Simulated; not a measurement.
# OH on a two-dimensional sheet of AlN of the honeycomb type: a line through an energy map, part 3 of 4

Aim: follow the energy of OH on a two-dimensional sheet of AlN of the honeycomb type (8 atoms of substrate and one adsorbate in a 2 × 2 cell) along one coordinate, tilt of the O9-H10 axis from the surface normal, with the other held at height of O9 above the plane of Al1 = 2.39 Å.

DFT PBE+D3(BJ), scalar-relativistic, plane waves, PAW.

## (6) The run at (75°, 2.39 Å)

input.yaml

```yaml
crystal:
  lattice:
    - [6.242170092, 0.0, 0.0]
    - [-3.121085046, 5.4058778744, 0.0]
    - [0.0, 0.0, 18.0]
  atoms:
    - { symbol: Al, position: [0.1666666667, 0.3333333333, 0.2222222222] }
    - { symbol: Al, position: [0.1666666667, 0.8333333333, 0.2222222222] }
    - { symbol: Al, position: [0.6666666667, 0.3333333333, 0.2222222222] }
    - { symbol: Al, position: [0.6666666667, 0.8333333333, 0.2222222222] }
    - { symbol: "N", position: [0.3333333333, 0.1666666667, 0.2222222222] }
    - { symbol: "N", position: [0.3333333333, 0.6666666667, 0.2222222222] }
    - { symbol: "N", position: [0.8333333333, 0.1666666667, 0.2222222222] }
    - { symbol: "N", position: [0.8333333333, 0.6666666667, 0.2222222222] }
    - { symbol: O, position: [0.75, 0.75, 0.355], spin: 1.0 }
    - { symbol: H, position: [0.9047419907, 0.75, 0.3693788358] }
basis:
  ecutwfc: 420
kpoints:
  mp_grid: { grid: [6, 6, 1] }
hamiltonian:
  xc: pbe
  pseudopotentials: { kind: paw, paw: { folder: soft_1 } }
  dispersion: d3bj
scf:
  occupations: { method: gaussian, width: 0.05 }
output:
  forces: true
  eigenvalues: true
  populations: true
magnetization:
  spin_polarized: true
efield:
  axis: 3
  dipole_correction: true
  ramp_width: 0.04
```

Started as:

```console
> dft run input.yaml --threads 1 --pin off --max-ram 3072MiB --backend cpu --events-out ev --progress --plain --runs-dir out
```

Log:

```text
Warning: RAYON_NUM_THREADS=1 ignored (pool sized by the plan → 1); use --threads N
Engine: dft, aarch64-unknown-linux-gnu
Pseudopotentials: kind: paw
Pseudopotential: Al, paw, valence charge 3, recommended cutoff 420 eV (normal), <dir>
Pseudopotential: N, paw, valence charge 5, recommended cutoff 420 eV (normal), <dir>
Pseudopotential: O, paw, valence charge 6, recommended cutoff 420 eV (normal), <dir>
Pseudopotential: H, paw, valence charge 1, recommended cutoff 420 eV (normal), <dir>
Functional definition: PBE
  parameter kappa = 0.804
  parameter beta = 0.06672455060314922
  exchange = pbe_x(kappa = kappa, mu = beta*pi^2/3)
  correlation = pbe_c(beta = beta)
Crystal: 10 atoms, lattice volume = 607.399 Å³
Basis set: ecut = 420 eV, 11905 PW (Γ), exchange–correlation on 90×90×250 points (8 copies of the dense FFT grid, shifted against one another)
Bands: 30, of which v1, the nominal top of the filled ones, is band 20 counted from 1 (19 counted from 0)
Symmetry: 1 space group operations
k-points: 20 of 36 (time reversal used)
Non-local potential: Al, projectors of the file, l = 0: 2, l = 1: 2, l = 2: 1
Non-local potential: N, projectors of the file, l = 0: 2, l = 1: 2, l = 2: 1
Non-local potential: O, projectors of the file, l = 0: 2, l = 1: 2, l = 2: 1
Non-local potential: H, projectors of the file, l = 0: 2, l = 1: 1
PAW form: soft (Blöchl's): semilocal exchange-correlation on the pseudo side does not see the compensation charge
PAW one-centre angular grid: Al, 110 points (default); XC on 64 Gauss nodes
PAW one-centre angular grid: N, 110 points (default); XC on 64 Gauss nodes
PAW one-centre angular grid: O, 110 points (default); XC on 64 Gauss nodes
PAW one-centre angular grid: H, 110 points (default); XC on 64 Gauss nodes
Initial density: superposition of atomic densities (neutral atoms: chi_scale 0, normalization atom)
Starting moments: Σ|m| = 1 μB on 1 of 10 sites
Initial wavefunctions: pseudopotential atomic-orbital guess
Functional: x = pbe(κ = 0.804, μ = 0.2195149727645171), c = pbe(β = 0.06672455060314922)
SCF iter   1: F=—  HF=-4289.936843 eV  |F-HF|=—  |Δ(HF+E_count)|=         —  Δρ=4.19e-2 (↑4.01e-2 ↓4.19e-2)  dr2=5.20e1  dr2_m=4.13e-1  M=1.000 μB ∫|m|=1.070 μB  β_m=1.00  ethr=3.10e-3  p=0.000 e·Å  D=1.88e-6 V/Å  ΔV_dip=-0.00 eV  dr2_dipole=1.24e-4  V_vac-E_F(+/−)=9.96/9.96 eV  ⟨swp⟩=8.8  Hψ=7003  notcnv=0  defer=7
efield: sawtooth ramp at fractional position 0.7758 (placed from the atoms, in the widest stretch of the axis that holds none; the zero of the levels goes with the place), width 0.0400; the density the first Hamiltonian is built on has a dipole p = 0.000 e·Å; the dipole correction subtracts the counter field D = 1.88e-6 V/Å, which shifts the + side's vacuum level by -0.00 eV against the − side's; the planar-averaged density in the ramp window peaks in size at 1.9e-6 e/Å³
preconditioner: auto → Resta (q_TF=auto, 1.726 Å⁻¹)  ε∞=1.5  [insulator: Δε(μ)=0.241 eV  Ē_g=13.187 eV  σ=0.050 eV  W_gap=1.00  n_scr=50 (ndim 8)  ℏωp=9.2 eV  f_vac=0.662  D(μ)=0.03/eV (n_scr^D=0)  ε∞_Penn≈1.5  vacuum switching on, ρ_ref=1.3e-2 e/Å³]
spin=Collinear: Resta preconditioning applied to the charge; magnetization (m = ρ↑ − ρ↓) channel mixes plain (no charge-response kernel on spin).
SCF iter   2: F=—  HF=-4276.140035 eV  |F-HF|=—  |Δ(HF+E_count)|=    1.38e1  Δρ=1.62e-2 (↑1.28e-2 ↓1.62e-2)  dr2=5.37e0  dr2_m=1.98e-1  M=1.000 μB ∫|m|=1.098 μB  β_m=0.30  ethr=3.10e-3  p=0.002 e·Å  D=5.82e-4 V/Å  ΔV_dip=-0.01 eV  dr2_dipole=9.13e-2  V_vac-E_F(+/−)=7.45/7.46 eV  ⟨swp⟩=3.8  Hψ=3557  notcnv=0  defer=92  κ⁻¹=1.0e0(r=1)
SCF iter   3: F=—  HF=-4275.131554 eV  |F-HF|=—  |Δ(HF+E_count)|=    1.01e0  Δρ=9.65e-3 (↑9.65e-3 ↓9.63e-3)  dr2=1.77e0  dr2_m=4.06e-3  M=1.000 μB ∫|m|=1.092 μB  β_m=0.30  ethr=3.10e-3  p=-0.212 e·Å  D=-6.32e-2 V/Å  ΔV_dip=1.14 eV  dr2_dipole=3.17e-2  V_vac-E_F(+/−)=6.59/5.45 eV  ⟨swp⟩=3.5  Hψ=2878  notcnv=0  defer=121  κ⁻¹=1.4e-1(r=2)
SCF iter   4: F=—  HF=-4274.905024 eV  |F-HF|=—  |Δ(HF+E_count)|=   2.27e-1  Δρ=7.35e-3 (↑6.71e-3 ↓7.35e-3)  dr2=5.91e-1  dr2_m=4.16e-2  M=1.000 μB ∫|m|=1.092 μB  β_m=0.30  ethr=3.10e-3  p=-0.146 e·Å  D=-4.34e-2 V/Å  ΔV_dip=0.78 eV  dr2_dipole=2.46e-3  V_vac-E_F(+/−)=6.37/5.59 eV  ⟨swp⟩=2.6  Hψ=1583  notcnv=0  defer=118  κ⁻¹=5.5e-3(r=3)
SCF iter   5: F=—  HF=-4274.797298 eV  |F-HF|=—  |Δ(HF+E_count)|=   1.08e-1  Δρ=2.42e-3 (↑1.78e-3 ↓2.42e-3)  dr2=1.91e-2  dr2_m=2.11e-2  M=1.000 μB ∫|m|=1.093 μB  β_m=0.30  ethr=1.52e-3  p=-0.191 e·Å  D=-5.70e-2 V/Å  ΔV_dip=1.03 eV  dr2_dipole=6.46e-4  V_vac-E_F(+/−)=6.00/4.97 eV  ⟨swp⟩=4.4  Hψ=2561  notcnv=0  defer=125  κ⁻¹=1.2e-4(r=4)
SCF iter   6: F=—  HF=-4274.810281 eV  |F-HF|=—  |Δ(HF+E_count)|=   1.30e-2  Δρ=1.54e-3 (↑1.40e-3 ↓1.54e-3)  dr2=3.23e-3  dr2_m=1.10e-2  M=1.000 μB ∫|m|=1.092 μB  β_m=0.30  ethr=4.91e-5  p=-0.211 e·Å  D=-6.29e-2 V/Å  ΔV_dip=1.13 eV  dr2_dipole=1.19e-7  V_vac-E_F(+/−)=5.97/4.84 eV  ⟨swp⟩=2.8  Hψ=2034  notcnv=0  defer=124  κ⁻¹=5.3e-5(r=5)
SCF iter   7: F=—  HF=-4274.815695 eV  |F-HF|=—  |Δ(HF+E_count)|=   5.41e-3  Δρ=1.44e-3 (↑1.02e-3 ↓1.44e-3)  dr2=2.06e-3  dr2_m=7.95e-3  M=1.000 μB ∫|m|=1.093 μB  β_m=1.20  ethr=8.29e-6  p=-0.211 e·Å  D=-6.27e-2 V/Å  ΔV_dip=1.13 eV  dr2_dipole=6.45e-5  V_vac-E_F(+/−)=5.99/4.87 eV  ⟨swp⟩=2.0  Hψ=1874  notcnv=0  defer=124
Mixer restart at iter 7: flushing history
spin-set hold released at iteration 7 (site moments contracting): the magnetisation degrees of freedom join the quasi-Newton model from the next iteration; the mixer history was flushed
SCF iter   8: F=—  HF=-4274.823226 eV  |F-HF|=—  |Δ(HF+E_count)|=   7.53e-3  Δρ=1.04e-3 (↑3.09e-4 ↓1.04e-3)  dr2=7.34e-3  dr2_m=9.37e-4  M=1.000 μB ∫|m|=1.098 μB  β_m=1.20  ethr=5.28e-6  p=-0.215 e·Å  D=-6.42e-2 V/Å  ΔV_dip=1.15 eV  dr2_dipole=4.17e-4  V_vac-E_F(+/−)=6.01/4.86 eV  ⟨swp⟩=2.0  Hψ=1904  notcnv=0  defer=124  κ⁻¹=1.0e0(r=1)
density mixer auto → broyden: gapped, with many states about μ (density of states about μ 0.50 of a free-electron gas's, 50 screened modes)
SCF iter   9: F=—  HF=-4274.823273 eV  |F-HF|=—  |Δ(HF+E_count)|=   4.66e-5  Δρ=6.92e-4 (↑3.93e-4 ↓6.92e-4)  dr2=2.48e-3  dr2_m=2.11e-4  M=1.000 μB ∫|m|=1.099 μB  β_m=1.20  ethr=5.28e-6  p=-0.223 e·Å  D=-6.63e-2 V/Å  ΔV_dip=1.19 eV  dr2_dipole=1.41e-5  V_vac-E_F(+/−)=6.02/4.83 eV  ⟨swp⟩=2.2  Hψ=1725  notcnv=0  defer=124  κ⁻¹=5.6e-1(r=2)
SCF iter  10: F=—  HF=-4274.823887 eV  |F-HF|=—  |Δ(HF+E_count)|=   6.14e-4  Δρ=5.09e-4 (↑3.35e-4 ↓5.09e-4)  dr2=1.54e-3  dr2_m=6.22e-5  M=1.000 μB ∫|m|=1.098 μB  β_m=1.20  ethr=5.28e-6  p=-0.223 e·Å  D=-6.64e-2 V/Å  ΔV_dip=1.19 eV  dr2_dipole=9.81e-6  V_vac-E_F(+/−)=6.03/4.83 eV  ⟨swp⟩=2.2  Hψ=1360  notcnv=0  defer=116  κ⁻¹=3.9e-2(r=3)
SCF iter  11: F=—  HF=-4274.824697 eV  |F-HF|=—  |Δ(HF+E_count)|=   8.10e-4  Δρ=1.62e-4 (↑1.62e-4 ↓1.62e-4)  dr2=3.45e-4  dr2_m=3.51e-5  M=1.000 μB ∫|m|=1.097 μB  β_m=1.20  ethr=3.95e-6  p=-0.223 e·Å  D=-6.65e-2 V/Å  ΔV_dip=1.20 eV  dr2_dipole=1.45e-5  V_vac-E_F(+/−)=6.03/4.84 eV  ⟨swp⟩=2.0  Hψ=1707  notcnv=0  defer=116  κ⁻¹=1.1e-2(r=4)
SCF iter  12: F=—  HF=-4274.824860 eV  |F-HF|=—  |Δ(HF+E_count)|=   1.63e-4  Δρ=3.96e-5 (↑2.32e-5 ↓3.96e-5)  dr2=8.73e-6  dr2_m=1.89e-6  M=1.000 μB ∫|m|=1.097 μB  β_m=1.20  ethr=8.86e-7  p=-0.225 e·Å  D=-6.69e-2 V/Å  ΔV_dip=1.20 eV  dr2_dipole=4.02e-8  V_vac-E_F(+/−)=6.03/4.83 eV  ⟨swp⟩=2.1  Hψ=1700  notcnv=0  defer=116  κ⁻¹=1.7e-3(r=5)
SCF iter  13: F=—  HF=-4274.824763 eV  |F-HF|=—  |Δ(HF+E_count)|=   9.69e-5  Δρ=1.92e-5 (↑1.72e-5 ↓1.92e-5)  dr2=3.95e-6  dr2_m=3.37e-8  M=1.000 μB ∫|m|=1.096 μB  β_m=1.20  ethr=2.24e-8  p=-0.225 e·Å  D=-6.69e-2 V/Å  ΔV_dip=1.20 eV  dr2_dipole=3.21e-10  V_vac-E_F(+/−)=6.03/4.83 eV  ⟨swp⟩=2.0  Hψ=1926  notcnv=0  defer=116  κ⁻¹=2.1e-4(r=6)
SCF iter  14: F=—  HF=-4274.824777 eV  |F-HF|=—  |Δ(HF+E_count)|=   1.41e-5  Δρ=7.30e-6 (↑7.16e-6 ↓7.30e-6)  dr2=6.82e-7  dr2_m=7.21e-8  M=1.000 μB ∫|m|=1.096 μB  β_m=1.20  ethr=1.01e-8  p=-0.225 e·Å  D=-6.69e-2 V/Å  ΔV_dip=1.20 eV  dr2_dipole=1.26e-10  V_vac-E_F(+/−)=6.03/4.83 eV  ⟨swp⟩=2.0  Hψ=1858  notcnv=0  defer=116  κ⁻¹=6.2e-5(r=7)
SCF iter  15: F=—  HF=-4274.824780 eV  |F-HF|=—  |Δ(HF+E_count)|=   3.01e-6  Δρ=3.62e-6 (↑1.78e-6 ↓3.62e-6)  dr2=1.57e-7  dr2_m=1.15e-8  M=1.000 μB ∫|m|=1.096 μB  β_m=1.20  ethr=1.75e-9  p=-0.225 e·Å  D=-6.70e-2 V/Å  ΔV_dip=1.21 eV  dr2_dipole=6.70e-9  V_vac-E_F(+/−)=6.03/4.83 eV  ⟨swp⟩=2.1  Hψ=1869  notcnv=0  defer=116  κ⁻¹=8.2e-6(r=8)
SCF iter  16: F=-4274.824780 eV  HF=-4274.824780 eV  |F-HF|=2.52e-8  |Δ(HF+E_count)|=   4.51e-8  Δρ=1.18e-6 (↑7.60e-7 ↓1.18e-6)  dr2=1.37e-8  dr2_m=9.96e-10  M=1.000 μB ∫|m|=1.096 μB  ethr=2.56e-10  p=-0.225 e·Å  D=-6.69e-2 V/Å  ΔV_dip=1.21 eV  dr2_dipole=3.10e-11  V_vac-E_F(+/−)=6.03/4.83 eV  ⟨swp⟩=18.9  Hψ=7874  notcnv=0
SCF 1 converged in 16 iterations: F = -4274.824780 eV  dr2 = 1.37e-8
this state was not tested for a lower state beside it, because the mixer in use, unlike msr1, does not test its closes by its own steps (another_mixer; see scf.mixing.algorithm and scf.lower_state_search)
SCF converged after 16 iterations
Magnetization: 1.0000 μB (20.0000 up, 19.0000 down)
Absolute magnetization: 1.0969 μB (∫|ρ↑−ρ↓|, with the PAW one-centre terms)
Spin contamination: 0.0044 ħ² per cell (⟨S²⟩ above its minimum at these occupations)
Per-site moments (μB) at R_I (Å): [(8.784323380584124e-5, 0.7433082074342695), (0.00020931154482401343, 0.7433082074342697), (8.731641542987689e-5, 0.7433082074342697), (-0.0008714769972866012, 0.74330820743427), (0.006720008330139227, 0.7433082074342695), (0.006874309721728938, 0.7433082074342697), (0.008735534011358664, 0.7433082074342697), (0.21694517313099557, 0.74330820743427), (0.24303336245402335, 0.41249999993894854), (-0.0036195767248980997, 0.41249999993894854)]
Free energy (F): -4274.824780 eV
Harris-Foulkes:  -4274.824780 eV  (|F-HF|=2.52e-8)
Internal energy: -4274.824780 eV  (E = F + TS)
E sigma→0 (E₀):  -4274.824780 eV
Fermi energy:    -3.532799 eV
Dipole field:    D = -0.066953 V/Å  (p = -0.224742 e·Å, saw-weighted, corrected)
Work function:   Φ+ = 6.0330 eV   Φ− = 4.8278 eV
Levels:          The Fermi level and band energies are counted from a zero that moves with the ramp; work functions are not
--- Per-component energies (eV) ---
  E_band       = -353.373650
  E_kinetic    = 790.248729
  E_local      = -9750.479245  (includes V_loc(G=0)·N_el)
  E_nonlocal   = 234.130008
  E_hartree    = 4516.444418
  E_xc         = -467.843882
  E_vxc        = -518.277793  (∫ρ·V_xc dr)
  E_paw        = -2554.132356  (= ΣΔE_a)
  E_vpaw       = -139.577109  (= ΣTr[D̂ρ^β])
  E_aug_tail   = 0.003235  (compensation charges beyond the density's cutoff)
  E_efield     = 0.007524  (sawtooth field / dipole correction)
  E_vefield    = -2.305761  (∫n·V_field dr)
  E_ewald      = 2957.655206
  E_disp       = -0.858417  (pairwise vdW)
  E_smearing   = -0.000000  (= −TS)
  E_closure    = 0.000000  (closes the sum)
  Σ components = -4274.824780   (vs F -4274.824780, Δ=0.00e0)
--- Forces (eV/Å), atoms counted from 1 ---
  atom   1  Al    -0.08611006     0.00510419     0.20235652
  atom   2  Al     0.68939268     0.36781734     0.08908209
  atom   3  Al     0.04908193    -0.73970837     0.32936376
  atom   4  Al    -0.37508382     0.33856354     1.50561496
  atom   5  N     -0.01382563    -0.03921852    -0.18808607
  atom   6  N     -0.22285473    -0.02971316    -0.31724250
  atom   7  N     -0.09455593     0.24906672    -0.41873808
  atom   8  N      0.18913693    -0.10105168    -0.38455939
  atom   9  O      0.86409388    -0.12951100    -0.63144237
  atom  10  H     -0.99923953     0.07863366    -0.18627816
  max |Σ_I F_I| component: 7.07e-5 eV/Å
--- Band table (eV; the first three rows and the last of 40) ---
  k-point 0 ↑: bands = ["-21.6420", "-17.8499", "-16.6896", "-16.1973", "-16.1357", "-9.1536", "-8.9606", "-8.6861", "-8.2944", "-6.8682", "-5.6946", "-5.6050", "-5.5002", "-5.3392", "-4.7652", "-4.7083", "-4.6906", "-4.4312", "-4.1497", "-4.0581", "-0.8462", "0.9777", "1.4553", "1.5502", "1.6870", "1.7736", "2.1886", "2.3128", "2.5679", "2.8214"]
  k-point 1 ↑: bands = ["-21.6419", "-17.7885", "-16.7248", "-16.2491", "-16.1658", "-9.0639", "-8.7631", "-8.5149", "-8.2553", "-6.8350", "-5.8641", "-5.7439", "-5.5524", "-5.4106", "-5.0732", "-4.7641", "-4.7574", "-4.4623", "-4.2418", "-4.0762", "-0.5926", "1.0786", "1.5812", "1.6730", "1.7802", "1.9097", "2.1550", "2.5698", "2.7665", "3.0190"]
  k-point 2 ↑: bands = ["-21.6417", "-17.6308", "-16.8457", "-16.3724", "-16.1869", "-8.8856", "-8.3180", "-8.1688", "-7.9304", "-6.7723", "-6.4325", "-6.1808", "-5.9091", "-5.5062", "-5.3516", "-4.8880", "-4.8605", "-4.5568", "-4.3525", "-4.1084", "-0.0096", "1.2926", "1.4587", "1.8877", "1.9771", "2.1480", "2.3960", "3.0275", "3.1748", "3.4881"]
  k-point 19 ↓: bands = ["-20.6780", "-17.2234", "-16.9069", "-16.3871", "-16.1504", "-8.4113", "-8.1992", "-7.8748", "-7.0962", "-6.8543", "-6.5973", "-6.4510", "-5.7589", "-5.2691", "-5.2036", "-4.9329", "-4.5790", "-4.4279", "-3.9429", "-3.0861", "0.6962", "0.8685", "1.6504", "2.0274", "2.0986", "2.4380", "2.9262", "3.0504", "3.1351", "3.4566"]
--- Löwdin populations: 10 sites ---
  site symbol       q [e]    m [muB]
     0     Al      1.8195     0.0000
     1     Al      1.8267    -0.0021
     2     Al      1.8119    -0.0040
     3     Al      1.8055    -0.0120
     4      N      6.0795     0.0123
     5      N      6.0792     0.0118
     6      N      6.0786     0.0147
     7      N      5.9725     0.3257
     8      O      6.5412     0.6710
     9      H      0.6048    -0.0159
  spilling = 0.009764 (of n_electrons = 39.000000)
```

Run time: 1.8 min. Hardware: 1 thread of Arm Neoverse V2, shared host; peak memory 0.99 GiB.

This gives gap on the mesh 0.82 eV; ionisation potential 6.44 eV (top face), 5.24 eV (bottom face); electron affinity 5.62 eV (top face), 4.42 eV (bottom face); dipole along +c -0.225 e·Å per cell.

(Continued in part 4 of 4.)
